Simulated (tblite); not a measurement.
# GFN1-xTB run of GeN2H4 (SMILES [NH2][Ge][NH2])

Aim: the vertical ionisation energy of GeN2H4 at GFN1-xTB, from 2 runs. 

The results are computed with tblite 0.8.0.

20 further runs of the same task are left out: 20 set aside as unsound or not needed.

**1. The system as given**

The species is GeN2H4 (7 atoms), meant as a singlet with charge 0. As SMILES, `[NH2][Ge][NH2]`. The coordinates come from a PBE0-D4/def2-TZVP relaxation. This is one conformer, not always the lowest.

Bond lengths: N1–Ge2 1.827 Å, Ge2–N3 1.827 Å, N1–H4 1.006 Å, N1–H5 1.008 Å, N3–H6 1.008 Å, N3–H7 1.006 Å. Angles: N1–Ge2–N3 97.3°, Ge2–N1–H4 120.9°, Ge2–N1–H5 126.9°, Ge2–N3–H6 126.9°, Ge2–N3–H7 120.9°, H4–N1–H5 112.3°, H6–N3–H7 112.3°.

**2. Energy and gradient at GFN1-xTB**

xtb_job.py

```python
import json
import numpy as np
from tblite.interface import Calculator

symbols = ["N", "Ge", "N", "H", "H", "H", "H"]
numbers = np.array([7, 32, 7, 1, 1, 1, 1])
positions = np.array([  # bohr
    [-2.229310, 0.174044, -1.292384],
    [-0.131714, -2.338725, -0.193697],
    [2.257656, -0.311805, 1.256668],
    [-3.835955, -0.234326, -2.223074],
    [-1.980055, 2.049786, -1.070719],
    [2.251798, 1.592094, 1.326966],
    [3.783232, -1.059569, 2.109879],
])

calculator = Calculator("GFN1-xTB", numbers, positions, charge=0, uhf=0)
calculator.set("verbosity", 0)
calculator.set("accuracy", 0.1)
calculator.add("spin-polarization", 1.0)
res = calculator.singlepoint()

print(f"Total energy: {res.get('energy') * 627.5095:.8f} kcal/mol")
eps = np.atleast_2d(res.get("orbital-energies")) * 27.211386
occ = np.atleast_2d(res.get("orbital-occupations"))
filled = occ.sum(axis=0) if eps.shape[0] == 1 else occ[0]
homo = np.nonzero(filled > 0.5)[0].max()
print(f"HOMO {eps[0, homo]:.4f} eV")
if homo + 1 < eps.shape[1]:
    print(f"LUMO {eps[0, homo + 1]:.4f} eV, gap {eps[0, homo + 1] - eps[0, homo]:.4f} eV")
mu = res.get("dipole") * 2.541746
print(f"dipole: {np.linalg.norm(mu):.4f} D, components " + " ".join(f"{c:.4f}" for c in mu))
q = res.get("charges")
g = res.get("gradient")
print("atom     charge      dE/dx        dE/dy        dE/dz   (Eh/bohr)")
for i, s in enumerate(symbols):
    print(f"{s:<2}{i + 1:<3} {q[i]:9.4f} {g[i, 0]:12.7f} {g[i, 1]:12.7f} {g[i, 2]:12.7f}")
print(f"gradient norm {np.linalg.norm(g):.6f} Eh/bohr")
out = {k: np.asarray(res.get(k)).tolist() for k in ("energy", "gradient", "charges", "dipole", "orbital-energies", "orbital-occupations")}
out.update(symbols=symbols, positions=(positions * 0.529177210903).tolist())
json.dump(out, open("results.json", "w"))
```

Launch:

```bash
$ python xtb_job.py
```

Log:

```text
Total energy: -6417.20187349 kcal/mol
HOMO -10.3361 eV
LUMO -6.7572 eV, gap 3.5789 eV
dipole: 2.2633 D, components 0.1390 2.2515 0.1844
atom     charge      dE/dx        dE/dy        dE/dz   (Eh/bohr)
N 1     -0.5243    0.0009945   -0.0023932    0.0004667
Ge2      0.2920    0.0000386    0.0002784   -0.0000180
N 3     -0.5242   -0.0013023   -0.0021541   -0.0008474
H 4      0.1833   -0.0034064   -0.0020749   -0.0019928
H 5      0.1950    0.0005954    0.0045228    0.0005242
H 6      0.1950    0.0000133    0.0046034    0.0001470
H 7      0.1833    0.0030669   -0.0027823    0.0017203
gradient norm 0.009816 Eh/bohr
```

Wall time 0.15 s (1 thread of Intel Xeon at 2.70GHz, shared host).

**3. The doublet cation, same level**

job.py

```python
import json
import numpy as np
from ase import Atoms
from ase.units import Bohr
from tblite.ase import TBLite
from ase.units import Debye

atoms = Atoms(["N", "Ge", "N", "H", "H", "H", "H"], positions=Bohr * np.array([
    [-2.229310, 0.174044, -1.292384],
    [-0.131714, -2.338725, -0.193697],
    [2.257656, -0.311805, 1.256668],
    [-3.835955, -0.234326, -2.223074],
    [-1.980055, 2.049786, -1.070719],
    [2.251798, 1.592094, 1.326966],
    [3.783232, -1.059569, 2.109879],
]))
start = atoms.get_positions()

atoms.calc = TBLite(
    method="GFN1-xTB",
    charge=1,
    multiplicity=2,
    accuracy=0.1,
    spin_polarization=1.0,
)
print(f"Potential energy: {atoms.get_potential_energy():.6f} eV")
print(f"Dipole: {np.linalg.norm(atoms.get_dipole_moment()) / Debye:.4f} D")
print("Charges:", np.round(atoms.get_charges(), 4))
print("Forces (eV/angstrom):")
for a, F in zip(atoms, atoms.get_forces()):
    print(f"{a.symbol:<2} {F[0]:11.6f} {F[1]:11.6f} {F[2]:11.6f}")
json.dump(dict(energy=atoms.get_potential_energy(), forces=atoms.get_forces().tolist(), dipole=atoms.get_dipole_moment().tolist(), charges=atoms.get_charges().tolist(),
               symbols=atoms.get_chemical_symbols(), start=start.tolist(), final=atoms.positions.tolist()), open("results.json", "w"))
```

Launch:

```bash
$ python job.py
```

Log:

```text
------------------------------------------------------------
  cycle        total energy    energy error   density error
------------------------------------------------------------
      1     -8.876418768734  -8.9655211E+00   5.5088848E-01
      2     -8.289710214203   5.8670855E-01   5.2275251E-01
      3     -8.901621965783  -6.1191175E-01   3.6406437E-01
      4     -9.673355081364  -7.7173312E-01   1.1223131E-01
      5     -9.682202301421  -8.8472201E-03   9.8445376E-02
      6     -9.691056709440  -8.8544080E-03   1.5112208E-01
      7     -9.686888370044   4.1683394E-03   1.5825676E-01
      8     -9.683465776701   3.4225933E-03   1.6329766E-01
      9     -9.688597966453  -5.1321898E-03   1.5218561E-01
     10     -9.696608241890  -8.0102754E-03   1.2672631E-01
     11     -9.702646993074  -6.0387512E-03   1.0819637E-01
     12     -9.721904083340  -1.9257090E-02   4.2475214E-02
     13     -9.721186592460   7.1749088E-04   4.1665155E-02
     14     -9.722472062384  -1.2854699E-03   3.3988099E-02
     15     -9.724130834643  -1.6587723E-03   2.8803577E-03
     16     -9.724086156864   4.4677779E-05   6.1192347E-03
     17     -9.724130521955  -4.4365092E-05   2.7293188E-03
     18     -9.724133115364  -2.5934087E-06   2.4325517E-03
     19     -9.724143392938  -1.0277574E-05   2.7582180E-04
     20     -9.724143529194  -1.3625553E-07   1.6620426E-04
     21     -9.724143571389  -4.2195790E-08   5.2912076E-05
     22     -9.724143575483  -4.0940282E-09   1.7112491E-05
     23     -9.724143575886  -4.0217962E-10   5.8525781E-06
     24     -9.724143575933  -4.7243987E-11   1.2844823E-06
------------------------------------------------------------

 total:                                   0.009 sec
Potential energy: -264.607425 eV
Dipole: 1.3249 D
Charges: [-0.3679  0.6706 -0.3679  0.2646  0.268   0.268   0.2646]
Forces (eV/angstrom):
N    -0.326950    0.208294   -0.202316
Ge   -0.023632   -0.357276   -0.026249
N     0.350907    0.131934    0.227507
H    -0.101839    0.010028   -0.053196
H     0.080915   -0.000497    0.061172
H    -0.080521    0.018404   -0.058429
H     0.101121   -0.010888    0.051511
```

It took 0.2 s on 1 thread of Intel Xeon at 2.70GHz, shared host.

**4. What came out**

At GFN1-xTB:

```
                                          quantity         value
                      singlet GeN2H4: total energy  -10.22646 Eh
                     singlet GeN2H4: dipole moment        2.26 D
                       singlet GeN2H4: HOMO energy     -10.34 eV
                       singlet GeN2H4: LUMO energy      -6.76 eV
                     singlet GeN2H4: HOMO–LUMO gap       3.58 eV
          singlet GeN2H4: largest force on an atom    0.237 eV/Å
                      doublet cation: total energy   -9.72414 Eh
          doublet cation: largest force on an atom    0.439 eV/Å
vertical ionisation energy (to the doublet cation)     13.669 eV
```

**Reading.** Removing an electron at fixed nuclei costs 13.67 eV (1319 kJ/mol). No empirical shift is applied, and without it xTB methods put this difference several eV too high. Mulliken charges (singlet GeN2H4) run from -0.52 on N1 to +0.29 on Ge2.
